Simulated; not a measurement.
# AlTlO2: the cost of one run

Computed with an electronic-structure code (DFT PBE, scalar-relativistic, plane waves, PAW, unless a step's input says otherwise).

## 1. The system as given

Symmetry: Pmma, No. 51, orthorhombic system. The conventional cell has a = 5.836 Å, b = 3.125 Å, c = 6.929 Å, α = 90.00°, β = 90.00°, γ = 90.00°. Around Al (site symmetry mm2) lie 4 O at 1.77 to 1.81 Å. Around Tl (site symmetry mm2) lie 7 O at 2.92 to 2.98 Å and 2 Tl at 3.12 Å. Around O (site symmetry mm2) lie 2 Al at 1.81 Å. O (site symmetry 2/m) has 2 Al at 1.77 Å in its first shell of neighbours.

Coordinates:

```cif
data_structure
_symmetry_space_group_name_H-M 'Pmma'
_symmetry_Int_Tables_number 51
_cell_length_a 5.8358
_cell_length_b 3.1246
_cell_length_c 6.9293
_cell_angle_alpha 90.000
_cell_angle_beta 90.000
_cell_angle_gamma 90.000
_cell_volume 126.35
loop_
_atom_site_label
_atom_site_type_symbol
_atom_site_symmetry_multiplicity
_atom_site_Wyckoff_symbol
_atom_site_fract_x
_atom_site_fract_y
_atom_site_fract_z
_atom_site_occupancy
Al1 Al 2 e 0.75000 0.00000 0.85521 1
Tl1 Tl 2 f 0.75000 0.50000 0.29886 1
O1 O 2 f 0.75000 0.50000 0.72296 1
O2 O 2 a 0.00000 0.00000 0.00000 1
```

The start is the relaxed end of an invented cell (made as: ordered vacancies on the anion sites of perovskite (Pmma, No. 51)), taken up again for a closer look.

## 2. Probe: one point on a coarse mesh

File input.yaml:

```yaml
crystal:
  lattice:
    - [5.8357651, 0.0, 0.0]
    - [0.0, 3.12463, 0.0]
    - [0.0, 0.0, 6.9292661]
  atoms:
    - { symbol: Al, position: [0.75, 0.0, 0.85521] }
    - { symbol: Al, position: [0.25, 0.0, 0.14479] }
    - { symbol: Tl, position: [0.75, 0.5, 0.298859] }
    - { symbol: Tl, position: [0.25, 0.5, 0.701141] }
    - { symbol: O, position: [0.75, 0.5, 0.722964] }
    - { symbol: O, position: [0.25, 0.5, 0.277036] }
    - { symbol: O, position: [0.0, 0.0, 0.0] }
    - { symbol: O, position: [0.5, 0.0, 0.0] }
basis:
  ecutwfc: 420
kpoints:
  mp_grid: { grid: [4, 6, 4] }
hamiltonian:
  xc: pbe
scf:
  occupations: { method: gaussian, width: 0.1 }
  lower_state_search: "off"
output:
  forces: true
  stress: true
  eigenvalues: true
```

On the command line:

```console
> dft run input.yaml --threads 4 --pin off --max-ram 8192MiB --backend cpu --events-out ev --progress --plain --runs-dir out
```

**Question.** How long does this run take on 4 threads of Arm Neoverse V2, shared host, and how much memory does it need?

About 2.5 s, with a peak of 0.49 GiB.
